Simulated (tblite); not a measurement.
# C2H10BBrSi2: the cost of one run

Programs: tblite 0.8.0 and PySCF 2.14.0, with density-fitted response routines of our own. Each step states its level of theory. These are calculated values for one molecule in the gas phase, unless marked as measured. Atoms count from 0, in the outputs and in this text.

### Step 1. The molecule as given

16 atoms, charge 0, multiplicity 1; geometry from: force field or distance geometry start.

Bonds of the start (Å): C0–B1 1.59, B1–C2 1.58, C2–Si3 1.86, Si3–Si4 2.24, Si4–Br5 2.27, C0–H6 1.12, C0–H7 1.11, C0–H8 1.12, B1–H9 1.20, C2–H10 1.12, C2–H11 1.12, Si3–H12 1.47, Si3–H13 1.48, Si4–H14 1.48, Si4–H15 1.46.

### Step 2. Geometry optimisation with GFN2-xTB

The job: settings as JSON, then the geometry in Å.

```
{"job": {"kind": "relax", "xc": "GFN2-xTB", "basis": "xTB"}, "charge": 0, "multiplicity": 1}
C     -2.217900     0.961300     0.125900
B     -1.662900    -0.444000    -0.360600
C     -0.221100    -0.533500    -1.000900
Si     1.047300    -1.199600     0.179200
Si     2.265500     0.566100     0.818500
Br     3.944000     0.690200    -0.700600
H     -3.243900     0.773600     0.546900
H     -1.589400     1.432700     0.906400
H     -2.407700     1.637700    -0.742100
H     -2.252700    -1.450700    -0.095400
H     -0.237000    -1.108000    -1.964500
H      0.038400     0.509900    -1.304800
H      0.467000    -1.913900     1.326100
H      1.857500    -2.179700    -0.579200
H      1.463400     1.798600     0.636400
H      2.742000     0.468300     2.197300
```

On the command line:

```bash
$ OMP_NUM_THREADS=1 python probes_run.py task.json out
```

The driver reads the jobs from task.json and runs them one after another.

Q: Estimate the wall time and peak memory of this first job on 1 thread of Arm Neoverse N1, shared host.

About 2.7 s, with a peak of 0.18 GiB.
